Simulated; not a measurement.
# AsRu: one candidate structure, part 2 of 2

Aim: relax AsRu from this start, CrB type (Cmcm, No. 63), and see where it ends.

DFT PBE, scalar-relativistic, plane waves, PAW. Earlier steps stand in the parts before.

## (4) Full relaxation

Contents of input.yaml:

```yaml
crystal:
  lattice:
    - [1.5065744477, -5.157025371, 0.0]
    - [1.5065744477, 5.157025371, 0.0]
    - [0.0, 0.0, 3.9184514032]
  atoms:
    - { symbol: As, position: [0.8435077004, 0.1564922996, 0.75] }
    - { symbol: As, position: [0.1564922996, 0.8435077004, 0.25] }
    - { symbol: Ru, position: [0.5983256644, 0.4016743356, 0.75] }
    - { symbol: Ru, position: [0.4016743356, 0.5983256644, 0.25] }
basis:
  ecutwfc: 420
kpoints:
  mp_grid: { grid: [16, 16, 12] }
hamiltonian:
  xc: pbe
scf:
  occupations: { method: gaussian, width: 0.1 }
output:
  forces: true
  stress: true
  eigenvalues: true
relax:
  adjacent_minimum: "off"
  f_tol: 0.01
  max_steps: 80
  cell: { stress_tol: 0.05 }
```

Started as:

```sh
dft run input.yaml --threads 1 --pin off --max-ram 2560MiB --backend cpu --events-out ev --progress --plain --runs-dir out
```

Output:

```text
Warning: RAYON_NUM_THREADS=1 ignored (pool sized by the plan → 1); use --threads N
Engine: dft, aarch64-unknown-linux-gnu
Pseudopotentials: kind: paw
Pseudopotential: As, paw, valence charge 15, recommended cutoff 420 eV (normal), As.paw
Pseudopotential: Ru, paw, valence charge 16, recommended cutoff 420 eV (normal), Ru.paw
Functional definition: PBE
  parameter kappa = 0.804
  parameter beta = 0.06672455060314922
  exchange = pbe_x(kappa = kappa, mu = beta*pi^2/3)
  correlation = pbe_c(beta = beta)
Crystal: 4 atoms, lattice volume = 60.888 Å³
Basis set: ecut = 420 eV, 1161 PW (Γ), exchange–correlation on 72×72×54 points (8 copies of the dense FFT grid, shifted against one another)
Bands: 38, of which v1, the nominal top of the filled ones, is band 31 counted from 1 (30 counted from 0)
Symmetry: 8 space group operations
Space group: Cmcm (ITA 63), of the structure as read, at distance tolerance 3.9e-5 Å
k-points: 511 of 3072
Non-local potential: As, projectors of the file, l = 0: 2, l = 1: 2, l = 2: 3, l = 3: 1
Non-local potential: Ru, projectors of the file, l = 0: 3, l = 1: 2, l = 2: 2, l = 3: 1
PAW form: soft (Blöchl's): semilocal exchange-correlation on the pseudo side does not see the compensation charge
PAW one-centre angular grid: As, 590 points (default); XC on 64 Gauss nodes
PAW one-centre angular grid: Ru, 590 points (default); XC on 64 Gauss nodes
Initial density: superposition of atomic densities (neutral atoms: chi_scale 0, normalization atom), corrected by the library's trained network
Initial wavefunctions: pseudopotential atomic-orbital guess
Functional: x = pbe(κ = 0.804, μ = 0.2195149727645171), c = pbe(β = 0.06672455060314922)
SCF iter   1: F=—  HF=-21469.628121 eV  |F-HF|=—  |Δ(HF+E_count)|=         —  Δρ=1.00e-2  dr2=2.02e-2  ethr=1.77e-3  ⟨swp⟩=5.2  Hψ=67204  notcnv=0  defer=59
preconditioner: auto → Kerker (q_TF=auto, 2.737 Å⁻¹)  [metal: Δε(μ)=0.012 eV  Ē_g=7.807 eV  σ=0.100 eV  W_gap=0.07  n_scr=22 (ndim 8)  ℏωp=24.3 eV  f_vac=0.000  D(μ)=1.75/eV (n_scr^D=12)]
SCF iter   2: F=—  HF=-21469.629773 eV  |F-HF|=—  |Δ(HF+E_count)|=   1.65e-3  Δρ=5.46e-3  dr2=7.07e-3  ethr=3.26e-5  ⟨swp⟩=2.0  Hψ=26168  notcnv=0  defer=63
SCF iter   3: F=—  HF=-21469.630165 eV  |F-HF|=—  |Δ(HF+E_count)|=   3.92e-4  Δρ=5.91e-4  dr2=1.63e-4  ethr=1.14e-5  ⟨swp⟩=2.4  Hψ=32614  notcnv=0  defer=63
SCF iter   4: F=—  HF=-21469.630169 eV  |F-HF|=—  |Δ(HF+E_count)|=   3.89e-6  Δρ=1.44e-4  dr2=9.57e-6  ethr=2.63e-7  ⟨swp⟩=2.0  Hψ=29588  notcnv=0  defer=63
SCF iter   5: F=—  HF=-21469.630193 eV  |F-HF|=—  |Δ(HF+E_count)|=   2.43e-5  Δρ=7.38e-5  dr2=3.06e-6  ethr=1.54e-8  ⟨swp⟩=2.0  Hψ=29293  notcnv=0  defer=63
SCF iter   6: F=—  HF=-21469.630193 eV  |F-HF|=—  |Δ(HF+E_count)|=   2.41e-7  Δρ=2.12e-5  dr2=2.05e-7  ethr=4.94e-9  ⟨swp⟩=2.1  Hψ=27532  notcnv=0  defer=63
SCF iter   7: F=-21469.630193 eV  HF=-21469.630193 eV  |F-HF|=1.53e-10  |Δ(HF+E_count)|=   3.60e-8  Δρ=4.35e-6  dr2=7.77e-9  ethr=1.61e-10  ⟨swp⟩=7.2  Hψ=80404  notcnv=0
SCF 1 converged in 7 iterations: F = -21469.630193 eV  dr2 = 7.77e-9
relax step   1: F+E_penalty+E_count = -21469.63019312 eV  Δ(F+E_penalty+E_count) = +0.000e0 eV  max|allowed force component| = 7.143e-2 eV/Å  Δτ_max = 0.0000 Å  P = -0.154 GPa  Ω = 60.888 Å³  (7 SCF iters, dr2 threshold 1.00e-7 eV, accepted)
Crystal: 4 atoms, lattice volume = 60.738 Å³
Basis set: ecut = 420 eV, 1157 PW (Γ), exchange–correlation on 72×72×54 points (8 copies of the dense FFT grid, shifted against one another)
Initial density: handed on by an earlier stage of this run
Initial wavefunctions: those handed on with the density
iter 1 solved again at ethr=1.25e-6 eV; its pass at ethr=3.10e-3 eV (dr2=7.73e-4 eV) is discarded
SCF iter   1: F=—  HF=-21469.630957 eV  |F-HF|=—  |Δ(HF+E_count)|=         —  Δρ=2.03e-3  dr2=8.62e-4  ethr=1.25e-6  ⟨swp⟩=2.2  Hψ=83779  notcnv=0
preconditioner: auto → Kerker (q_TF=auto, 2.738 Å⁻¹)  [metal: Δε(μ)=0.003 eV  Ē_g=7.826 eV  σ=0.100 eV  W_gap=0.01  n_scr=22 (ndim 8)  ℏωp=24.3 eV  f_vac=0.000  D(μ)=1.83/eV (n_scr^D=12)]
SCF iter   2: F=—  HF=-21469.630857 eV  |F-HF|=—  |Δ(HF+E_count)|=   1.00e-4  Δρ=1.08e-3  dr2=3.27e-4  ethr=1.25e-6  ⟨swp⟩=1.0  Hψ=19418  notcnv=0
SCF iter   3: F=—  HF=-21469.630839 eV  |F-HF|=—  |Δ(HF+E_count)|=   1.82e-5  Δρ=1.33e-4  dr2=2.30e-5  ethr=5.27e-7  ⟨swp⟩=2.7  Hψ=32962  notcnv=0
SCF iter   4: F=—  HF=-21469.630834 eV  |F-HF|=—  |Δ(HF+E_count)|=   4.67e-6  Δρ=3.89e-5  dr2=8.40e-7  ethr=3.71e-8  ⟨swp⟩=2.0  Hψ=24652  notcnv=0
iter 5 did not close the SCF: its close was put off for the readings that it lacked (scf_convergence_deferred on its scf_iter line)
SCF iter   5: F=-21469.630834 eV  HF=-21469.630834 eV  |F-HF|=2.14e-8  |Δ(HF+E_count)|=   4.62e-8  Δρ=8.01e-6  dr2=4.55e-8  ethr=1.36e-9  ⟨swp⟩=2.0  Hψ=24466  notcnv=0
SCF iter   6: F=-21469.630834 eV  HF=-21469.630834 eV  |F-HF|=9.15e-9  |Δ(HF+E_count)|=  9.46e-10  Δρ=2.95e-6  dr2=6.23e-9  ethr=7.35e-11  ⟨swp⟩=1.7  Hψ=60709  notcnv=0
SCF 2 converged in 6 iterations: F = -21469.630834 eV  dr2 = 6.23e-9
relax step   2: F+E_penalty+E_count = -21469.63083402 eV  Δ(F+E_penalty+E_count) = -6.409e-4 eV  max|allowed force component| = 4.086e-3 eV/Å  Δτ_max = 0.0089 Å  P = +0.347 GPa  Ω = 60.738 Å³  energy of the carried Pulay correction = +4.648e-5 eV  (6 SCF iters, dr2 threshold 4.00e-7 eV, accepted)
Crystal: 4 atoms, lattice volume = 60.858 Å³
iter 1 solved again at ethr=8.16e-8 eV; its pass at ethr=3.10e-3 eV (dr2=5.06e-5 eV) is discarded
SCF iter   1: F=—  HF=-21469.631149 eV  |F-HF|=—  |Δ(HF+E_count)|=         —  Δρ=4.41e-4  dr2=6.97e-5  ethr=8.16e-8  ⟨swp⟩=3.0  Hψ=84752  notcnv=0
preconditioner: auto → Kerker (q_TF=auto, 2.737 Å⁻¹)  [metal: Δε(μ)=0.003 eV  Ē_g=7.810 eV  σ=0.100 eV  W_gap=0.02  n_scr=22 (ndim 8)  ℏωp=24.3 eV  f_vac=0.000  D(μ)=1.83/eV (n_scr^D=12)]
SCF iter   2: F=—  HF=-21469.631174 eV  |F-HF|=—  |Δ(HF+E_count)|=   2.50e-5  Δρ=2.35e-4  dr2=2.33e-5  ethr=8.16e-8  ⟨swp⟩=1.0  Hψ=19426  notcnv=0
SCF iter   3: F=—  HF=-21469.631170 eV  |F-HF|=—  |Δ(HF+E_count)|=   4.60e-6  Δρ=3.83e-5  dr2=1.01e-6  ethr=3.75e-8  ⟨swp⟩=2.2  Hψ=24980  notcnv=0
iter 4 did not close the SCF: its close was put off for the readings that it lacked (scf_convergence_deferred on its scf_iter line)
SCF iter   4: F=-21469.631169 eV  HF=-21469.631169 eV  |F-HF|=1.49e-7  |Δ(HF+E_count)|=   2.14e-7  Δρ=1.01e-5  dr2=6.35e-8  ethr=1.63e-9  ⟨swp⟩=2.0  Hψ=30815  notcnv=0
iter 5 did not close the SCF: its close was put off for the readings that it lacked (scf_convergence_deferred on its scf_iter line)
SCF iter   5: F=-21469.631169 eV  HF=-21469.631169 eV  |F-HF|=1.63e-9  |Δ(HF+E_count)|=   6.86e-8  Δρ=5.78e-6  dr2=1.19e-8  ethr=1.02e-10  ⟨swp⟩=2.0  Hψ=30760  notcnv=0
SCF iter   6: F=-21469.631169 eV  HF=-21469.631169 eV  |F-HF|=8.37e-11  |Δ(HF+E_count)|=  7.39e-10  Δρ=1.25e-6  dr2=7.88e-10  ethr=1.92e-11  ⟨swp⟩=2.0  Hψ=57075  notcnv=0
the search or the solves at the SCF's close seem to have found levels that the self-consistency loop had missed (the run counts 1). By its estimate they hold under 1e-12 electrons; where the run keeps them, the occupations were computed again with them
SCF 3 converged in 6 iterations: F = -21469.631169 eV  dr2 = 7.88e-10
relax step   3: F+E_penalty+E_count = -21469.63116926 eV  Δ(F+E_penalty+E_count) = -3.352e-4 eV  max|allowed force component| = 7.104e-3 eV/Å  Δτ_max = 0.0019 Å  P = -0.035 GPa  Ω = 60.858 Å³  energy of the carried Pulay correction = +9.397e-6 eV  (6 SCF iters, dr2 threshold 4.00e-7 eV, accepted)
iter 1 solved again at ethr=1.35e-9 eV; its pass at ethr=3.10e-3 eV (dr2=8.35e-7 eV) is discarded
SCF iter   1: F=—  HF=-21469.631145 eV  |F-HF|=—  |Δ(HF+E_count)|=         —  Δρ=6.33e-5  dr2=7.04e-7  ethr=1.35e-9  ⟨swp⟩=2.7  Hψ=80798  notcnv=0
preconditioner: auto → Kerker (q_TF=auto, 2.737 Å⁻¹)  [metal: Δε(μ)=0.005 eV  Ē_g=7.811 eV  σ=0.100 eV  W_gap=0.03  n_scr=22 (ndim 8)  ℏωp=24.3 eV  f_vac=0.000  D(μ)=1.83/eV (n_scr^D=12)]
SCF iter   2: F=—  HF=-21469.631180 eV  |F-HF|=—  |Δ(HF+E_count)|=   3.50e-5  Δρ=3.51e-5  dr2=2.52e-7  ethr=1.13e-9  ⟨swp⟩=1.0  Hψ=19418  notcnv=0
iter 3 did not close the SCF: its close was put off for the readings that it lacked (scf_convergence_deferred on its scf_iter line)
SCF iter   3: F=-21469.631180 eV  HF=-21469.631180 eV  |F-HF|=6.26e-9  |Δ(HF+E_count)|=   3.20e-8  Δρ=3.63e-6  dr2=9.82e-9  ethr=4.06e-10  ⟨swp⟩=2.7  Hψ=30967  notcnv=0
iter 4 did not close the SCF: its close was put off for the readings that it lacked (scf_convergence_deferred on its scf_iter line)
SCF iter   4: F=-21469.631180 eV  HF=-21469.631180 eV  |F-HF|=1.87e-9  |Δ(HF+E_count)|=   1.05e-9  Δρ=9.69e-7  dr2=7.40e-10  ethr=1.58e-11  ⟨swp⟩=2.0  Hψ=28935  notcnv=0
iter 5 did not close the SCF: its close was put off for the readings that it lacked (scf_convergence_deferred on its scf_iter line)
SCF iter   5: F=-21469.631180 eV  HF=-21469.631180 eV  |F-HF|=1.49e-10  |Δ(HF+E_count)|=  8.29e-10  Δρ=5.16e-7  dr2=2.38e-10  ethr=1.19e-12  ⟨swp⟩=2.0  Hψ=32161  notcnv=0
SCF iter   6: F=-21469.631180 eV  HF=-21469.631180 eV  |F-HF|=1.46e-11  |Δ(HF+E_count)|=  2.91e-11  Δρ=1.37e-7  dr2=2.02e-11  ethr=1.00e-12  ⟨swp⟩=1.9  Hψ=46743  notcnv=0
SCF 4 converged in 6 iterations: F = -21469.631180 eV  dr2 = 2.02e-11
relax step   4: F+E_penalty+E_count = -21469.63118026 eV  Δ(F+E_penalty+E_count) = -1.100e-5 eV  max|allowed force component| = 2.528e-3 eV/Å  Δτ_max = 0.0003 Å  P = -0.025 GPa  Ω = 60.858 Å³  energy of the carried Pulay correction = +9.269e-6 eV  (6 SCF iters, dr2 threshold 2.80e-8 eV, accepted)
Crystal: 4 atoms, lattice volume = 60.854 Å³
iter 1 solved again at ethr=2.13e-9 eV; its pass at ethr=3.10e-3 eV (dr2=1.32e-6 eV) is discarded
SCF iter   1: F=—  HF=-21469.631152 eV  |F-HF|=—  |Δ(HF+E_count)|=         —  Δρ=6.00e-5  dr2=8.98e-7  ethr=2.13e-9  ⟨swp⟩=3.0  Hψ=83386  notcnv=0
preconditioner: auto → Kerker (q_TF=auto, 2.737 Å⁻¹)  [metal: Δε(μ)=0.005 eV  Ē_g=7.812 eV  σ=0.100 eV  W_gap=0.03  n_scr=22 (ndim 8)  ℏωp=24.3 eV  f_vac=0.000  D(μ)=1.83/eV (n_scr^D=12)]
SCF iter   2: F=—  HF=-21469.631187 eV  |F-HF|=—  |Δ(HF+E_count)|=   3.49e-5  Δρ=3.46e-5  dr2=3.55e-7  ethr=1.45e-9  ⟨swp⟩=1.0  Hψ=19418  notcnv=0
iter 3 did not close the SCF: its close was put off for the readings that it lacked (scf_convergence_deferred on its scf_iter line)
SCF iter   3: F=-21469.631187 eV  HF=-21469.631187 eV  |F-HF|=3.93e-9  |Δ(HF+E_count)|=   6.18e-8  Δρ=3.86e-6  dr2=6.75e-9  ethr=5.72e-10  ⟨swp⟩=2.1  Hψ=23376  notcnv=0
iter 4 did not close the SCF: its close was put off for the readings that it lacked (scf_convergence_deferred on its scf_iter line)
SCF iter   4: F=-21469.631187 eV  HF=-21469.631187 eV  |F-HF|=1.16e-9  |Δ(HF+E_count)|=   1.30e-9  Δρ=1.48e-6  dr2=9.47e-10  ethr=1.09e-11  ⟨swp⟩=2.0  Hψ=30680  notcnv=0
iter 5 did not close the SCF: its close was put off for the readings that it lacked (scf_convergence_deferred on its scf_iter line)
SCF iter   5: F=-21469.631187 eV  HF=-21469.631187 eV  |F-HF|=0.00e0  |Δ(HF+E_count)|=  5.24e-10  Δρ=5.02e-7  dr2=9.28e-11  ethr=1.53e-12  ⟨swp⟩=2.0  Hψ=30130  notcnv=0
SCF iter   6: F=-21469.631187 eV  HF=-21469.631187 eV  |F-HF|=0.00e0  |Δ(HF+E_count)|=  7.28e-12  Δρ=1.29e-7  dr2=9.68e-12  ethr=1.00e-12  ⟨swp⟩=1.9  Hψ=46787  notcnv=0
SCF 5 converged in 6 iterations: F = -21469.631187 eV  dr2 = 9.68e-12
relax step   5: F+E_penalty+E_count = -21469.63118727 eV  Δ(F+E_penalty+E_count) = -7.008e-6 eV  max|allowed force component| = 8.297e-4 eV/Å  Δτ_max = 0.0001 Å  P = +0.004 GPa  Ω = 60.854 Å³  energy of the carried Pulay correction = +1.070e-5 eV  (6 SCF iters, dr2 threshold 1.07e-8 eV, accepted)
Initial wavefunctions: pseudopotential atomic-orbital guess (no wavefunctions were taken with the density)
iter 1 solved again at ethr=5.24e-8 eV; its pass at ethr=3.10e-3 eV (dr2=3.25e-5 eV) is discarded
SCF iter   1: F=—  HF=-21469.631142 eV  |F-HF|=—  |Δ(HF+E_count)|=         —  Δρ=9.38e-6  dr2=7.39e-9  ethr=5.24e-8  ⟨swp⟩=3.0  Hψ=121091  notcnv=0
SCF iter   2: F=—  HF=-21469.631176 eV  |F-HF|=—  |Δ(HF+E_count)|=   3.44e-5  Δρ=4.48e-6  dr2=1.36e-9  ethr=1.19e-11  ⟨swp⟩=2.7  Hψ=36317  notcnv=0
iter 3 did not close the SCF: its close was put off for the readings that it lacked (scf_convergence_deferred on its scf_iter line)
SCF iter   3: F=-21469.631176 eV  HF=-21469.631176 eV  |F-HF|=2.18e-10  |Δ(HF+E_count)|=   1.08e-8  Δρ=6.29e-7  dr2=3.74e-11  ethr=2.20e-12  ⟨swp⟩=2.0  Hψ=34215  notcnv=0
iter 4 did not close the SCF: its close was put off for the readings that it lacked (scf_convergence_deferred on its scf_iter line)
SCF iter   4: F=-21469.631176 eV  HF=-21469.631176 eV  |F-HF|=7.28e-12  |Δ(HF+E_count)|=  2.18e-10  Δρ=1.84e-7  dr2=4.94e-12  ethr=1.00e-12  ⟨swp⟩=1.0  Hψ=19418  notcnv=0
iter 5 did not close the SCF: its close was put off for the readings that it lacked (scf_convergence_deferred on its scf_iter line)
SCF iter   5: F=-21469.631176 eV  HF=-21469.631176 eV  |F-HF|=0.00e0  |Δ(HF+E_count)|=  7.28e-12  Δρ=4.10e-8  dr2=4.37e-13  ethr=1.00e-12  ⟨swp⟩=1.0  Hψ=19418  notcnv=0
iter 6 did not close the SCF: its close was put off for the readings that it lacked (scf_convergence_deferred on its scf_iter line)
SCF iter   6: F=-21469.631176 eV  HF=-21469.631176 eV  |F-HF|=7.28e-12  |Δ(HF+E_count)|=  3.64e-12  Δρ=1.21e-8  dr2=2.61e-14  ethr=1.00e-12  ⟨swp⟩=1.0  Hψ=19418  notcnv=0
SCF iter   7: F=-21469.631176 eV  HF=-21469.631176 eV  |F-HF|=3.64e-12  |Δ(HF+E_count)|=  3.64e-12  Δρ=1.87e-9  dr2=1.74e-15  ethr=1.00e-12  ⟨swp⟩=2.0  Hψ=48208  notcnv=0
SCF 6 converged in 7 iterations: F = -21469.631176 eV  dr2 = 1.74e-15
relax step   6: F+E_penalty+E_count = -21469.63117598 eV  Δ(F+E_penalty+E_count) = +1.129e-5 eV  max|allowed force component| = 8.360e-4 eV/Å  Δτ_max = 0.0000 Å  P = +0.004 GPa  Ω = 60.854 Å³  stress off target by 1.31e-2 GPa  SCF on the basis re-selected at this cell (its energy is not comparable with the rows above)  (7 SCF iters)
basis re-selected at this cell: Δ(F+E_penalty+E_count) = +1.129e-5 eV, ΔP = +0.000 GPa vs the last step (what re-selecting the basis moved, of the pressure what is left beyond the Pulay correction that the steps carried, after the strain that the cell walked since its last selection, with what the two solves' SCF thresholds leave and, on support functions, any second-order correction that the steps lacked; it is no measure of the basis error at this ecutwfc). This SCF's stress stands 1.31e-2 GPa from its target on what of the cell is left free (relax.cell.stress_tol is 5.00e-2 GPa) and its largest allowed force component is 8.36e-4 eV/Å (relax.f_tol is 1.00e-2 eV/Å): within both
SCF converged after 7 iterations
Free energy (F): -21469.631176 eV
Harris-Foulkes:  -21469.631176 eV  (|F-HF|=3.64e-12)
Internal energy: -21469.622020 eV  (E = F + TS)
E sigma→0 (E₀):  -21469.626598 eV
Entropy (-TS):   -0.009156 eV (-2.289 meV/atom)
Fermi energy:    18.353189 eV
--- Per-component energies (eV) ---
  E_band       = -491.673601
  E_kinetic    = 1242.015644
  E_local      = -5391.718355  (includes V_loc(G=0)·N_el)
  E_nonlocal   = -647.415475
  E_hartree    = 2465.837489
  E_xc         = -540.626828
  E_vxc        = -638.707143  (∫ρ·V_xc dr)
  E_paw        = -10597.190728  (= ΣΔE_a)
  E_vpaw       = 12.477091  (= ΣTr[D̂ρ^β])
  E_aug_tail   = -0.000342  (compensation charges beyond the density's cutoff)
  E_ewald      = -8000.523425
  E_smearing   = -0.009156  (= −TS)
  E_closure    = 0.000000  (closes the sum)
  Σ components = -21469.631176   (vs F -21469.631176, Δ=0.00e0)
--- Forces (eV/Å), atoms counted from 1 ---
  atom   1  As    -0.00000000     0.00083599     0.00000000
  atom   2  As     0.00000000    -0.00083599    -0.00000000
  atom   3  Ru     0.00000000    -0.00029394    -0.00000000
  atom   4  Ru    -0.00000000     0.00029394     0.00000000
  max |Σ_I F_I| component: 1.39e-17 eV/Å
--- Stress (GPa, compression-positive) ---
        0.013113       0.000000       0.000000
        0.000000      -0.001314      -0.000000
        0.000000      -0.000000       0.000650
  P = ⅓ Tr σ = 0.0041 GPa (0.041 kbar)
--- Band table (eV; the first three rows and the last of 511) ---
  k-point 0: bands = ["-53.9810", "-53.9461", "-24.1539", "-24.0354", "-23.9936", "-23.9631", "-23.9297", "-23.8568", "-17.7537", "-17.7507", "-17.7322", "-17.7223", "-17.7120", "-17.7025", "-17.6852", "-17.6779", "-17.6715", "-17.6644", "4.1821", "6.8734", "12.4156", "13.7250", "14.9188", "14.9416", "16.4108", "16.8703", "16.9636", "16.9948", "17.4098", "17.5651", "17.8375", "17.9915", "18.1655", "20.5996", "21.6245", "21.9421", "23.9917", "24.1669"]
  k-point 1: bands = ["-53.9803", "-53.9466", "-24.1545", "-24.0453", "-23.9843", "-23.9626", "-23.9304", "-23.8574", "-17.7536", "-17.7506", "-17.7322", "-17.7226", "-17.7113", "-17.7021", "-17.6850", "-17.6776", "-17.6715", "-17.6649", "4.2458", "6.8840", "12.4629", "13.5322", "14.9295", "14.9365", "16.3187", "16.5294", "16.8407", "17.2086", "17.3054", "17.6528", "17.7868", "17.9381", "18.3966", "20.4951", "21.8417", "22.0066", "24.1400", "24.5842"]
  k-point 2: bands = ["-53.9785", "-53.9483", "-24.1557", "-24.0646", "-23.9666", "-23.9613", "-23.9324", "-23.8595", "-17.7532", "-17.7506", "-17.7321", "-17.7233", "-17.7096", "-17.7012", "-17.6845", "-17.6767", "-17.6715", "-17.6663", "4.4330", "6.8985", "12.6017", "13.1082", "14.8590", "14.9121", "16.1738", "16.1867", "16.4845", "16.8476", "17.5825", "17.6454", "17.7464", "17.7683", "18.9160", "20.4187", "22.2028", "22.4003", "24.5892", "25.5306"]
  k-point 510: bands = ["-53.9631", "-53.9631", "-24.1446", "-24.1446", "-23.9481", "-23.9481", "-23.8896", "-23.8896", "-17.7506", "-17.7506", "-17.7292", "-17.7292", "-17.6999", "-17.6999", "-17.6771", "-17.6771", "-17.6710", "-17.6710", "6.3081", "6.3081", "11.2957", "11.2957", "14.3860", "14.3860", "15.9679", "15.9679", "16.2090", "16.2090", "17.7097", "17.7097", "17.7293", "17.7293", "22.6990", "22.6990", "23.6491", "23.6491", "23.9436", "23.9436"]
--- Relaxed structure (5 steps of the walk, 5 accepted, 1 SCFs on fresh bases) ---
  F+E_penalty+E_count = -21469.63117598 eV   max|allowed force component| = 8.360e-4 eV/Å   (the final SCF, on the basis selected at the relaxed cell)
  cell:  # Å, volume = 60.8536 Å³
    - [1.5097276579233065, -5.160900088772273, 7.602561589278699e-19]
    - [1.5097276579233065, 5.160900088772273, -7.602561589278649e-19]
    - [6.402232617730138e-33, -5.776637884107756e-19, 3.90510101910957]
  atoms:
    - { symbol: As, position: [0.8432630266598744, 0.15673697334012565, 0.75] }
    - { symbol: As, position: [0.15673697334012565, 0.8432630266598744, 0.25] }
    - { symbol: Ru, position: [0.5976140369006834, 0.4023859630993166, 0.75] }
    - { symbol: Ru, position: [0.4023859630993166, 0.5976140369006834, 0.25] }
```

Wall time 5.1 min (1 thread of Arm Neoverse V2, shared host); peak memory 1 GiB.

The steps of the relaxation:

```
step  energy from step 1 (eV/cell)  largest force component (eV/Å)  pressure (GPa)  volume (Å³)
   1                        0.0000                          0.0714           -0.15        60.89
   2                       -0.0006                          0.0041            0.35        60.74
   3                       -0.0010                          0.0071           -0.03        60.86
   4                       -0.0010                          0.0025           -0.02        60.86
   5                       -0.0010                          0.0008            0.00        60.85
   6                       -0.0010                          0.0008            0.00        60.85
```

Step 1 is the start. Step 6 repeats the geometry before it on a plane-wave basis chosen anew for that cell, so its energy need not be comparable with the rows above.

Lengths and angles in the start's conventional setting:

|  | before | after | change |
| --- | --- | --- | --- |
| a (Å) | 3.013 | 3.019 | +0.2 % |
| b (Å) | 10.314 | 10.322 | +0.1 % |
| c (Å) | 3.918 | 3.905 | -0.3 % |
| volume (Å³/atom) | 15.22 | 15.21 | -0.1 % |
| shortest distance (Å) | 2.529 | 2.536 | +0.3 % |
| space group (0.01 Å) | Cmcm | Cmcm | same |

Forces and stress were held to the start's 8 operations: a distortion of lower symmetry was not tested.

## (5) Results

This closing draws on all 2 parts. Changes of volume or cell count from the first structure of part 1.

Formation energies count from the elements, computed with the same settings in runs not shown here.

```
                          quantity                                                                       value
               cell (conventional)  a = 3.019 Å, b = 10.322 Å, c = 3.905 Å, α = 90.00°, β = 90.00°, γ = 90.00°
                       space group                                                               Cmcm (No. 63)
                            volume                                                               15.21 Å³/atom
                   gap on the mesh                                                                none (metal)
formation energy from the elements                                                              +0.006 eV/atom
```

In words: The space group stayed Cmcm, and from the first guess the volume went from 15.13 to 15.21 Å³/atom. Its formation energy is near zero.
